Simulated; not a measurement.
**SmMg2 (AlB2 type): from the first guess to the electronic structure**

Program: an electronic-structure code. Level of theory: DFT PBEsol, scalar-relativistic, plane waves, PAW. These are calculated values, not measurements.

### 1 The structure to begin with

Symmetry: P6/mmm, No. 191, hexagonal system. The conventional cell has a = 4.289 Å, b = 4.289 Å, c = 4.644 Å, α = 90.00°, β = 90.00°, γ = 120.00°. Sm (site symmetry 6/mmm) is surrounded by 12 Mg at 3.39 Å. Around Mg (site symmetry -6m2) lie 3 Mg at 2.48 Å.

Structure file:

```cif
data_structure
_symmetry_space_group_name_H-M 'P6/mmm'
_symmetry_Int_Tables_number 191
_cell_length_a 4.2891
_cell_length_b 4.2891
_cell_length_c 4.6441
_cell_angle_alpha 90.000
_cell_angle_beta 90.000
_cell_angle_gamma 120.000
_cell_volume 73.99
loop_
_atom_site_label
_atom_site_type_symbol
_atom_site_symmetry_multiplicity
_atom_site_Wyckoff_symbol
_atom_site_fract_x
_atom_site_fract_y
_atom_site_fract_z
_atom_site_occupancy
Sm1 Sm 1 a 0.00000 0.00000 0.00000 1
Mg1 Mg 2 d 0.33333 0.66667 0.50000 1
```

Starting moments: Sm 5.00 μB.

### 2 Relaxing cell and atoms

File input.yaml:

```yaml
crystal:
  lattice:
    - [4.289135715, 0.0, 0.0]
    - [-2.1445678575, 3.7145004895, 0.0]
    - [0.0, 0.0, 4.6441134362]
  atoms:
    - { symbol: Sm, position: [0.0, 0.0, 0.0], spin: 5.0 }
    - { symbol: Mg, position: [0.3333333333, 0.6666666667, 0.5] }
    - { symbol: Mg, position: [0.6666666667, 0.3333333333, 0.5] }
basis:
  ecutwfc: 420
  ecutrho_ratio: 4
kpoints:
  mp_grid: { grid: [8, 8, 8] }
hamiltonian:
  xc: pbesol
scf:
  occupations: { method: gaussian, width: 0.05 }
output:
  forces: true
  stress: true
  eigenvalues: true
  populations: true
magnetization:
  spin_polarized: true
relax:
  f_tol: 0.01
  max_steps: 60
  cell: { stress_tol: 0.04 }
```

Started as:

```bash
$ dft run input.yaml --threads 4 --pin off --max-ram 4096MiB --backend cpu --events-out ev --progress --plain --runs-dir out
```

**Question.** How long does this run take on 4 threads of Arm Neoverse N1, shared host, and how much memory does it need?

About 2.4 min, with a peak of 0.54 GiB.
